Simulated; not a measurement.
# CsCaH3: one candidate structure

Where does CsCaH3 go from the start given, rhombohedral perovskite type (R-3c, No. 167)?

Computed with an electronic-structure code (DFT PBE, scalar-relativistic, plane waves, PAW, unless a step's input says otherwise).

### 1 The structure to begin with

It takes space group R-3c (No. 167, trigonal). The conventional cell has a = 6.301 Å, b = 6.301 Å, c = 15.401 Å, α = 90.00°, β = 90.00°, γ = 120.00°. Around Cs (site symmetry 32) lie 12 H at 2.99 to 3.31 Å. Ca (site symmetry -3) has 6 H at 2.23 Å as nearest neighbours. 

Coordinates:

```cif
data_structure
_symmetry_space_group_name_H-M 'P 1'
_symmetry_Int_Tables_number 1
_cell_length_a 6.2921
_cell_length_b 6.2921
_cell_length_c 6.2921
_cell_angle_alpha 60.098
_cell_angle_beta 60.098
_cell_angle_gamma 60.098
_cell_volume 176.54
loop_
_atom_site_label
_atom_site_type_symbol
_atom_site_fract_x
_atom_site_fract_y
_atom_site_fract_z
_atom_site_occupancy
Cs1 Cs 0.75000 0.75000 0.75000 1
Cs2 Cs 0.25000 0.25000 0.25000 1
Ca1 Ca 0.50000 0.50000 0.50000 1
Ca2 Ca 0.00000 0.00000 0.00000 1
H1 H 0.22500 0.27500 0.75000 1
H2 H 0.27500 0.75000 0.22500 1
H3 H 0.77500 0.72500 0.25000 1
H4 H 0.25000 0.77500 0.72500 1
H5 H 0.72500 0.25000 0.77500 1
H6 H 0.75000 0.22500 0.27500 1
```

This is candidate A: rhombohedral perovskite type (R-3c, No. 167).

### 2 A first look at the start (candidate A)

The input, input.yaml:

```yaml
crystal:
  lattice:
    - [3.1507200891, 1.8190690916, 5.1336359661]
    - [-3.1507200891, 1.8190690916, 5.1336359661]
    - [0.0, -3.6381381832, 5.1336359661]
  atoms:
    - { symbol: Cs, position: [0.75, 0.75, 0.75] }
    - { symbol: Cs, position: [0.25, 0.25, 0.25] }
    - { symbol: Ca, position: [0.5, 0.5, 0.5] }
    - { symbol: Ca, position: [0.0, 0.0, 0.0] }
    - { symbol: H, position: [0.225, 0.275, 0.75] }
    - { symbol: H, position: [0.275, 0.75, 0.225] }
    - { symbol: H, position: [0.775, 0.725, 0.25] }
    - { symbol: H, position: [0.25, 0.775, 0.725] }
    - { symbol: H, position: [0.725, 0.25, 0.775] }
    - { symbol: H, position: [0.75, 0.225, 0.275] }
basis:
  ecutwfc: 420
kpoints:
  mp_grid: { grid: [6, 6, 6] }
hamiltonian:
  xc: pbe
scf:
  occupations: { method: gaussian, width: 0.1 }
  lower_state_search: "off"
output:
  forces: true
  stress: true
  eigenvalues: true
```

On the command line:

```bash
$ dft run input.yaml --threads 1 --pin off --max-ram 2560MiB --backend cpu --events-out ev --progress --plain --runs-dir out
```

The program printed (excerpt; [...] marks lines left out):

```text
[...]
SCF converged after 6 iterations
Free energy (F): -15074.177426 eV
[...]
E sigma→0 (E₀):  -15074.177426 eV
Fermi energy:    5.457065 eV
[...]
--- Forces (eV/Å), atoms counted from 1 ---
  atom   1  Cs    -0.00000000     0.00000000     0.00000000
  atom   2  Cs     0.00000000     0.00000000     0.00000000
  atom   3  Ca     0.00000000     0.00000000     0.00000000
  atom   4  Ca     0.00000000     0.00000000    -0.00000000
  atom   5  H      0.09622800     0.00000000    -0.00000000
  atom   6  H     -0.04811400    -0.08333589     0.00000000
  atom   7  H     -0.09622800     0.00000000    -0.00000000
  atom   8  H      0.04811400    -0.08333589     0.00000000
[...]
--- Stress (GPa, compression-positive) ---
        3.311069       0.000000       0.000000
        0.000000       3.311069      -0.000000
       -0.000000      -0.000000       3.183995
  P = ⅓ Tr σ = 3.2687 GPa (32.687 kbar)
--- Band table (eV; the first three rows and the last of 32) ---
[...]
```

Run time: 8.4 s. Hardware: 1 thread of Arm Neoverse V2, shared host; peak memory 0.48 GiB.

Read-out: pressure 3.3 GPa, largest force 0.10 eV/Å, gap on this mesh 3.02 eV.

### 3 Full relaxation (candidate A)

input.yaml, as its differences from that of step 2:

```diff
@@ -23,4 +23,3 @@
 scf:
-  occupations: { method: gaussian, width: 0.1 }
-  lower_state_search: "off"
+  occupations: { method: gaussian, width: 0.02 }
 output:
@@ -29 +28,6 @@
   eigenvalues: true
+relax:
+  adjacent_minimum: "off"
+  f_tol: 0.01
+  max_steps: 80
+  cell: { stress_tol: 0.05 }
```

On the command line:

```bash
$ dft run input.yaml --threads 1 --pin off --max-ram 2560MiB --backend cpu --events-out ev --progress --plain --runs-dir out
```

The program printed:

```text
Warning: RAYON_NUM_THREADS=1 ignored (pool sized by the plan → 1); use --threads N
Engine: dft, aarch64-unknown-linux-gnu
Pseudopotentials: kind: paw
Pseudopotential: Cs, paw, valence charge 9, recommended cutoff 420 eV (normal), Cs.paw
Pseudopotential: Ca, paw, valence charge 10, recommended cutoff 420 eV (normal), Ca.paw
Pseudopotential: H, paw, valence charge 1, recommended cutoff 420 eV (normal), H.paw
Functional definition: PBE
  parameter kappa = 0.804
  parameter beta = 0.06672455060314922
  exchange = pbe_x(kappa = kappa, mu = beta*pi^2/3)
  correlation = pbe_c(beta = beta)
Crystal: 10 atoms, lattice volume = 176.537 Å³
Basis set: ecut = 420 eV, 3479 PW (Γ), exchange–correlation on 90×90×90 points (8 copies of the dense FFT grid, shifted against one another)
Bands: 32, of which v1, the nominal top of the filled ones, is band 22 counted from 1 (21 counted from 0)
Symmetry: 12 space group operations
Space group: R-3c (ITA 167), of the structure as read, at distance tolerance 5.6e-5 Å
k-points: 32 of 216
Non-local potential: Cs, projectors of the file, l = 0: 3, l = 1: 2, l = 2: 2, l = 3: 2
Non-local potential: Ca, projectors of the file, l = 0: 3, l = 1: 2, l = 2: 2
Non-local potential: H, projectors of the file, l = 0: 2, l = 1: 1
PAW form: soft (Blöchl's): semilocal exchange-correlation on the pseudo side does not see the compensation charge
PAW one-centre angular grid: Cs, 194 points (default); XC on 64 Gauss nodes
PAW one-centre angular grid: Ca, 110 points (default); XC on 64 Gauss nodes
PAW one-centre angular grid: H, 110 points (default); XC on 64 Gauss nodes
Initial density: superposition of atomic densities (neutral atoms: chi_scale 0, normalization atom), corrected by the library's trained network
Initial wavefunctions: pseudopotential atomic-orbital guess
Functional: x = pbe(κ = 0.804, μ = 0.2195149727645171), c = pbe(β = 0.06672455060314922)
SCF iter   1: F=—  HF=-15074.175593 eV  |F-HF|=—  |Δ(HF+E_count)|=         —  Δρ=8.04e-4  dr2=8.41e-4  ethr=1.77e-3  ⟨swp⟩=8.6  Hψ=5732  notcnv=0  defer=3
preconditioner: auto → Resta (q_TF=auto, 2.164 Å⁻¹)  ε∞=3.2  [insulator: Δε(μ)=3.017 eV  Ē_g=9.227 eV  σ=0.020 eV  W_gap=1.00  n_scr=26 (ndim 8)  ℏωp=13.7 eV  f_vac=0.000  D(μ)=0.00/eV (n_scr^D=0)  ε∞_Penn≈3.2]
SCF iter   2: F=—  HF=-15074.176879 eV  |F-HF|=—  |Δ(HF+E_count)|=   1.29e-3  Δρ=4.91e-4  dr2=3.05e-4  ethr=1.91e-6  ⟨swp⟩=2.3  Hψ=2107  notcnv=0  defer=84
SCF iter   3: F=—  HF=-15074.177346 eV  |F-HF|=—  |Δ(HF+E_count)|=   4.67e-4  Δρ=8.97e-5  dr2=1.32e-5  ethr=6.93e-7  ⟨swp⟩=2.0  Hψ=1289  notcnv=0  defer=84
SCF iter   4: F=—  HF=-15074.177425 eV  |F-HF|=—  |Δ(HF+E_count)|=   7.90e-5  Δρ=3.42e-5  dr2=1.88e-6  ethr=3.01e-8  ⟨swp⟩=2.1  Hψ=1233  notcnv=0  defer=84
SCF iter   5: F=—  HF=-15074.177426 eV  |F-HF|=—  |Δ(HF+E_count)|=   1.16e-6  Δρ=8.80e-6  dr2=1.04e-7  ethr=4.27e-9  ⟨swp⟩=2.0  Hψ=1311  notcnv=0  defer=84
SCF iter   6: F=-15074.177426 eV  HF=-15074.177426 eV  |F-HF|=2.60e-9  |Δ(HF+E_count)|=   2.87e-9  Δρ=2.22e-6  dr2=8.20e-9  ethr=2.27e-10  ⟨swp⟩=9.3  Hψ=4580  notcnv=0
SCF 1 converged in 6 iterations: F = -15074.177426 eV  dr2 = 8.20e-9
relax step   1: F+E_penalty+E_count = -15074.17742612 eV  Δ(F+E_penalty+E_count) = +0.000e0 eV  max|allowed force component| = 9.623e-2 eV/Å  Δτ_max = 0.0000 Å  P = +3.269 GPa  Ω = 176.537 Å³  (6 SCF iters, dr2 threshold 1.00e-7 eV, accepted)
Crystal: 10 atoms, lattice volume = 203.916 Å³
Basis set: ecut = 420 eV, 3965 PW (Γ), exchange–correlation on 90×90×90 points (8 copies of the dense FFT grid, shifted against one another)
Initial density: handed on by an earlier stage of this run
Initial wavefunctions: those handed on with the density
iter 1 solved again at ethr=8.72e-4 eV; its pass at ethr=3.10e-3 eV (dr2=3.84e-1 eV) is discarded
SCF iter   1: F=—  HF=-15074.501757 eV  |F-HF|=—  |Δ(HF+E_count)|=         —  Δρ=1.24e-2  dr2=3.87e-1  ethr=8.72e-4  ⟨swp⟩=1.3  Hψ=5676  notcnv=0
preconditioner: auto → Resta (q_TF=auto, 2.113 Å⁻¹)  ε∞=2.9  [insulator: Δε(μ)=3.029 eV  Ē_g=9.128 eV  σ=0.020 eV  W_gap=1.00  n_scr=26 (ndim 8)  ℏωp=12.7 eV  f_vac=0.002  D(μ)=0.00/eV (n_scr^D=0)  ε∞_Penn≈2.9]
SCF iter   2: F=—  HF=-15074.413657 eV  |F-HF|=—  |Δ(HF+E_count)|=   8.81e-2  Δρ=6.27e-3  dr2=1.10e-1  ethr=8.72e-4  ⟨swp⟩=1.8  Hψ=1098  notcnv=0
SCF iter   3: F=—  HF=-15074.387209 eV  |F-HF|=—  |Δ(HF+E_count)|=   2.64e-2  Δρ=8.23e-4  dr2=1.50e-3  ethr=2.50e-4  ⟨swp⟩=3.0  Hψ=1856  notcnv=0  defer=105
SCF iter   4: F=—  HF=-15074.387916 eV  |F-HF|=—  |Δ(HF+E_count)|=   7.07e-4  Δρ=1.48e-4  dr2=5.55e-5  ethr=3.40e-6  ⟨swp⟩=2.6  Hψ=1549  notcnv=0  defer=108
SCF iter   5: F=—  HF=-15074.388032 eV  |F-HF|=—  |Δ(HF+E_count)|=   1.16e-4  Δρ=3.30e-5  dr2=2.05e-6  ethr=1.26e-7  ⟨swp⟩=2.0  Hψ=1505  notcnv=0  defer=108
SCF iter   6: F=-15074.388037 eV  HF=-15074.388037 eV  |F-HF|=1.09e-7  |Δ(HF+E_count)|=   4.26e-6  Δρ=5.36e-6  dr2=6.05e-8  ethr=2.27e-9  ⟨swp⟩=10.2  Hψ=5438  notcnv=0
SCF 2 converged in 6 iterations: F = -15074.388037 eV  dr2 = 6.05e-8
relax step   2: F+E_penalty+E_count = -15074.38803662 eV  Δ(F+E_penalty+E_count) = -2.106e-1 eV  max|allowed force component| = 1.040e-2 eV/Å  Δτ_max = 0.1356 Å  P = -0.729 GPa  Ω = 203.916 Å³  energy of the carried Pulay correction = -9.867e-3 eV  (6 SCF iters, dr2 threshold 1.00e-6 eV, accepted)
Crystal: 10 atoms, lattice volume = 198.481 Å³
Basis set: ecut = 420 eV, 3839 PW (Γ), exchange–correlation on 90×90×90 points (8 copies of the dense FFT grid, shifted against one another)
iter 1 solved again at ethr=1.76e-5 eV; its pass at ethr=3.10e-3 eV (dr2=7.76e-3 eV) is discarded
SCF iter   1: F=—  HF=-15074.408037 eV  |F-HF|=—  |Δ(HF+E_count)|=         —  Δρ=1.71e-3  dr2=7.97e-3  ethr=1.76e-5  ⟨swp⟩=2.5  Hψ=5463  notcnv=0
preconditioner: auto → Resta (q_TF=auto, 2.122 Å⁻¹)  ε∞=3.0  [insulator: Δε(μ)=3.189 eV  Ē_g=9.034 eV  σ=0.020 eV  W_gap=1.00  n_scr=26 (ndim 8)  ℏωp=12.9 eV  f_vac=0.000  D(μ)=0.00/eV (n_scr^D=0)  ε∞_Penn≈3.0]
SCF iter   2: F=—  HF=-15074.405868 eV  |F-HF|=—  |Δ(HF+E_count)|=   2.17e-3  Δρ=7.38e-4  dr2=1.89e-3  ethr=1.76e-5  ⟨swp⟩=2.0  Hψ=1214  notcnv=0
SCF iter   3: F=—  HF=-15074.405289 eV  |F-HF|=—  |Δ(HF+E_count)|=   5.79e-4  Δρ=1.35e-4  dr2=5.29e-5  ethr=4.30e-6  ⟨swp⟩=2.0  Hψ=1451  notcnv=0
SCF iter   4: F=—  HF=-15074.405363 eV  |F-HF|=—  |Δ(HF+E_count)|=   7.37e-5  Δρ=1.85e-5  dr2=8.00e-7  ethr=2.27e-9  ⟨swp⟩=6.6  Hψ=5576  notcnv=0
SCF iter   5: F=-15074.405363 eV  HF=-15074.405363 eV  |F-HF|=6.81e-8  |Δ(HF+E_count)|=   6.19e-7  Δρ=4.63e-6  dr2=3.60e-8  ethr=1.82e-9  ⟨swp⟩=2.9  Hψ=3445  notcnv=0
SCF 3 converged in 5 iterations: F = -15074.405363 eV  dr2 = 3.60e-8
relax step   3: F+E_penalty+E_count = -15074.40536342 eV  Δ(F+E_penalty+E_count) = -1.733e-2 eV  max|allowed force component| = 5.748e-3 eV/Å  Δτ_max = 0.0102 Å  P = -0.131 GPa  Ω = 198.481 Å³  energy of the carried Pulay correction = -8.023e-3 eV  (5 SCF iters, dr2 threshold 1.00e-6 eV, accepted)
Crystal: 10 atoms, lattice volume = 197.443 Å³
iter 1 solved again at ethr=2.34e-6 eV; its pass at ethr=3.10e-3 eV (dr2=1.03e-3 eV) is discarded
SCF iter   1: F=—  HF=-15074.406593 eV  |F-HF|=—  |Δ(HF+E_count)|=         —  Δρ=7.04e-4  dr2=1.02e-3  ethr=2.34e-6  ⟨swp⟩=2.1  Hψ=4963  notcnv=0
preconditioner: auto → Resta (q_TF=auto, 2.124 Å⁻¹)  ε∞=3.0  [insulator: Δε(μ)=3.161 eV  Ē_g=9.060 eV  σ=0.020 eV  W_gap=1.00  n_scr=26 (ndim 8)  ℏωp=12.9 eV  f_vac=0.000  D(μ)=0.00/eV (n_scr^D=0)  ε∞_Penn≈3.0]
SCF iter   2: F=—  HF=-15074.406402 eV  |F-HF|=—  |Δ(HF+E_count)|=   1.91e-4  Δρ=3.63e-4  dr2=2.98e-4  ethr=2.31e-6  ⟨swp⟩=1.0  Hψ=1024  notcnv=0
SCF iter   3: F=—  HF=-15074.406327 eV  |F-HF|=—  |Δ(HF+E_count)|=   7.47e-5  Δρ=3.82e-5  dr2=4.62e-6  ethr=6.77e-7  ⟨swp⟩=2.0  Hψ=1216  notcnv=0
SCF iter   4: F=—  HF=-15074.406399 eV  |F-HF|=—  |Δ(HF+E_count)|=   7.25e-5  Δρ=1.31e-5  dr2=2.47e-7  ethr=1.05e-8  ⟨swp⟩=2.1  Hψ=1567  notcnv=0
SCF iter   5: F=-15074.406400 eV  HF=-15074.406400 eV  |F-HF|=8.38e-9  |Δ(HF+E_count)|=   3.04e-7  Δρ=2.45e-6  dr2=8.73e-9  ethr=1.21e-10  ⟨swp⟩=6.3  Hψ=4677  notcnv=0
SCF 4 converged in 5 iterations: F = -15074.406400 eV  dr2 = 8.73e-9
relax step   4: F+E_penalty+E_count = -15074.40639980 eV  Δ(F+E_penalty+E_count) = -1.036e-3 eV  max|allowed force component| = 9.980e-4 eV/Å  Δτ_max = 0.0097 Å  P = -0.008 GPa  Ω = 197.443 Å³  energy of the carried Pulay correction = -7.664e-3 eV  (5 SCF iters, dr2 threshold 5.34e-8 eV, accepted)
Initial wavefunctions: pseudopotential atomic-orbital guess (no wavefunctions were taken with the density)
iter 1 solved again at ethr=8.00e-8 eV; its pass at ethr=3.10e-3 eV (dr2=3.52e-5 eV) is discarded
SCF iter   1: F=—  HF=-15074.413689 eV  |F-HF|=—  |Δ(HF+E_count)|=         —  Δρ=3.31e-4  dr2=1.61e-5  ethr=8.00e-8  ⟨swp⟩=3.7  Hψ=8966  notcnv=0
preconditioner: auto → Resta (q_TF=auto, 2.124 Å⁻¹)  ε∞=3.0  [insulator: Δε(μ)=3.157 eV  Ē_g=9.065 eV  σ=0.020 eV  W_gap=1.00  n_scr=26 (ndim 8)  ℏωp=12.9 eV  f_vac=0.000  D(μ)=0.00/eV (n_scr^D=0)  ε∞_Penn≈3.0]
SCF iter   2: F=—  HF=-15074.415720 eV  |F-HF|=—  |Δ(HF+E_count)|=   2.03e-3  Δρ=1.68e-4  dr2=3.56e-6  ethr=3.66e-8  ⟨swp⟩=2.0  Hψ=1216  notcnv=0
SCF iter   3: F=—  HF=-15074.416493 eV  |F-HF|=—  |Δ(HF+E_count)|=   7.73e-4  Δρ=1.18e-5  dr2=2.62e-8  ethr=8.09e-9  ⟨swp⟩=2.0  Hψ=1415  notcnv=0
SCF iter   4: F=—  HF=-15074.416495 eV  |F-HF|=—  |Δ(HF+E_count)|=   2.03e-6  Δρ=8.89e-7  dr2=8.60e-10  ethr=5.96e-11  ⟨swp⟩=2.1  Hψ=1611  notcnv=0
SCF iter   5: F=-15074.416495 eV  HF=-15074.416495 eV  |F-HF|=5.46e-11  |Δ(HF+E_count)|=   1.88e-8  Δρ=1.16e-7  dr2=3.65e-11  ethr=1.00e-12  ⟨swp⟩=4.7  Hψ=3462  notcnv=0
SCF 5 converged in 5 iterations: F = -15074.416495 eV  dr2 = 3.65e-11
relax step   5: F+E_penalty+E_count = -15074.41649526 eV  Δ(F+E_penalty+E_count) = -1.010e-2 eV  max|allowed force component| = 1.006e-3 eV/Å  Δτ_max = 0.0000 Å  P = +0.030 GPa  Ω = 197.443 Å³  stress off target by 3.69e-2 GPa  SCF on the basis re-selected at this cell (its energy is not comparable with the rows above)  (5 SCF iters)
basis re-selected at this cell: Δ(F+E_penalty+E_count) = -1.010e-2 eV, ΔP = +0.038 GPa vs the last step (what re-selecting the basis moved, of the pressure what is left beyond the Pulay correction that the steps carried, after the strain that the cell walked since its last selection, with what the two solves' SCF thresholds leave and, on support functions, any second-order correction that the steps lacked; it is no measure of the basis error at this ecutwfc). This SCF's stress stands 3.69e-2 GPa from its target on what of the cell is left free (relax.cell.stress_tol is 5.00e-2 GPa) and its largest allowed force component is 1.01e-3 eV/Å (relax.f_tol is 1.00e-2 eV/Å): within both
SCF converged after 5 iterations
Free energy (F): -15074.416495 eV
Harris-Foulkes:  -15074.416495 eV  (|F-HF|=5.46e-11)
Internal energy: -15074.416495 eV  (E = F + TS)
E sigma→0 (E₀):  -15074.416495 eV
Fermi energy:    4.520469 eV
--- Per-component energies (eV) ---
  E_band       = -438.621484
  E_kinetic    = 920.401786
  E_local      = -2197.736011  (includes V_loc(G=0)·N_el)
  E_nonlocal   = 195.240993
  E_hartree    = 741.938533
  E_xc         = -678.381868
  E_vxc        = -666.603650  (∫ρ·V_xc dr)
  E_paw        = -11852.744621  (= ΣΔE_a)
  E_vpaw       = -173.794818  (= ΣTr[D̂ρ^β])
  E_aug_tail   = -0.006977  (compensation charges beyond the density's cutoff)
  E_ewald      = -2203.128331
  E_smearing   = -0.000000  (= −TS)
  E_closure    = 0.000000  (closes the sum)
  Σ components = -15074.416495   (vs F -15074.416495, Δ=0.00e0)
--- Forces (eV/Å), atoms counted from 1 ---
  atom   1  Cs    -0.00000000     0.00000000    -0.00000000
  atom   2  Cs     0.00000000    -0.00000000     0.00000000
  atom   3  Ca    -0.00000000    -0.00000000    -0.00000000
  atom   4  Ca     0.00000000     0.00000000    -0.00000000
  atom   5  H      0.00100600    -0.00000000     0.00000000
  atom   6  H     -0.00050300    -0.00087122     0.00000000
  atom   7  H     -0.00100600     0.00000000     0.00000000
  atom   8  H      0.00050300    -0.00087122     0.00000000
  atom   9  H      0.00050300     0.00087122    -0.00000000
  atom  10  H     -0.00050300     0.00087122    -0.00000000
  max |Σ_I F_I| component: 3.25e-19 eV/Å
--- Stress (GPa, compression-positive) ---
        0.026856      -0.000000       0.000000
       -0.000000       0.026856      -0.000000
       -0.000000      -0.000000       0.036924
  P = ⅓ Tr σ = 0.0302 GPa (0.302 kbar)
--- Band table (eV; the first three rows and the last of 32) ---
  k-point 0: bands = ["-36.0035", "-36.0015", "-17.1479", "-17.0864", "-17.0295", "-17.0293", "-17.0293", "-17.0079", "-17.0077", "-17.0077", "-4.1576", "-4.1576", "-4.1576", "-3.8749", "-3.8747", "-3.8747", "0.2882", "2.3178", "2.3178", "2.3798", "2.3798", "2.3809", "7.7045", "7.7045", "7.7055", "8.1095", "8.6000", "8.6013", "8.6013", "9.0214", "9.0214", "9.4859"]
  k-point 1: bands = ["-36.0034", "-36.0016", "-17.1527", "-17.0919", "-17.0280", "-17.0279", "-17.0264", "-17.0093", "-17.0092", "-16.9997", "-4.1534", "-4.1431", "-4.1431", "-3.9276", "-3.8993", "-3.8991", "0.4952", "2.2899", "2.3737", "2.3738", "2.4204", "2.4214", "7.4102", "7.6737", "7.6746", "8.4337", "8.4496", "8.4501", "8.7029", "9.0548", "9.0549", "9.3695"]
  k-point 2: bands = ["-36.0030", "-36.0020", "-17.1544", "-17.1133", "-17.0241", "-17.0240", "-17.0133", "-17.0132", "-17.0119", "-16.9900", "-4.1408", "-4.1008", "-4.1007", "-4.0311", "-3.9612", "-3.9611", "1.0070", "2.0332", "2.4882", "2.4886", "2.5067", "2.5076", "7.0029", "7.6299", "7.6307", "7.8927", "8.0340", "8.0343", "9.1551", "9.1554", "9.1846", "9.2849"]
  k-point 31: bands = ["-36.0025", "-36.0025", "-17.1399", "-17.1399", "-17.0186", "-17.0186", "-17.0186", "-17.0186", "-16.9948", "-16.9948", "-4.1075", "-4.1075", "-4.0358", "-4.0358", "-4.0358", "-4.0358", "1.5897", "1.5897", "2.5502", "2.5502", "2.5502", "2.5502", "7.1054", "7.1054", "7.7117", "7.7117", "7.7117", "7.7117", "9.3338", "9.3338", "9.3338", "9.3338"]
--- Relaxed structure (4 steps of the walk, 4 accepted, 1 SCFs on fresh bases) ---
  F+E_penalty+E_count = -15074.41649526 eV   max|allowed force component| = 1.006e-3 eV/Å   (the final SCF, on the basis selected at the relaxed cell)
  cell:  # Å, volume = 197.4434 Å³
    - [3.2683358106576836, 1.8869745600853074, 5.335788008012358]
    - [-3.2683358106576836, 1.8869745600853074, 5.335788008012358]
    - [-2.037717386283564e-34, -3.7739491201706152, 5.335788008012358]
  atoms:
    - { symbol: Cs, position: [0.75, 0.75, 0.7500000000000001] }
    - { symbol: Cs, position: [0.25, 0.25, 0.25] }
    - { symbol: Ca, position: [0.5, 0.5, 0.5] }
    - { symbol: Ca, position: [-4.58793018157408e-19, -4.3126401800963146e-19, 8.900570361670394e-19] }
    - { symbol: H, position: [0.249676964482165, 0.25032303551783497, 0.75] }
    - { symbol: H, position: [0.25032303551783497, 0.7499999999999999, 0.24967696448216498] }
    - { symbol: H, position: [0.7503230355178351, 0.749676964482165, 0.24999999999999994] }
    - { symbol: H, position: [0.25, 0.7503230355178351, 0.749676964482165] }
    - { symbol: H, position: [0.749676964482165, 0.25000000000000006, 0.750323035517835] }
    - { symbol: H, position: [0.75, 0.24967696448216498, 0.25032303551783497] }
```

Run time: 46 s. Hardware: 1 thread of Arm Neoverse V2, shared host; peak memory 0.51 GiB.

Step by step:

| step | energy from step 1 (eV/cell) | largest force component (eV/Å) | pressure (GPa) | volume (Å³) |
| --- | --- | --- | --- | --- |
| 1 | 0.0000 | 0.0962 | 3.27 | 176.54 |
| 2 | -0.2106 | 0.0104 | -0.73 | 203.92 |
| 3 | -0.2279 | 0.0057 | -0.13 | 198.48 |
| 4 | -0.2290 | 0.0010 | -0.01 | 197.44 |
| 5 | -0.2391 | 0.0010 | 0.03 | 197.44 |

Step 1 is the start. Step 5 repeats the geometry before it on a plane-wave basis chosen anew for that cell, so its energy need not be comparable with the rows above.

Lengths and angles in the start's conventional setting:

|  | before | after | change |
| --- | --- | --- | --- |
| a (Å) | 6.301 | 6.537 | +3.7 % |
| b (Å) | 6.301 | 6.537 | +3.7 % |
| c (Å) | 15.401 | 16.007 | +3.9 % |
| volume (Å³/atom) | 17.65 | 19.74 | +11.8 % |
| shortest distance (Å) | 2.232 | 2.311 | +3.5 % |
| space group (0.01 Å) | R-3c | Pm-3m | changed |

Forces and stress were held to the start's 12 operations: a distortion of lower symmetry was not tested.

[end of part 1 of 2]
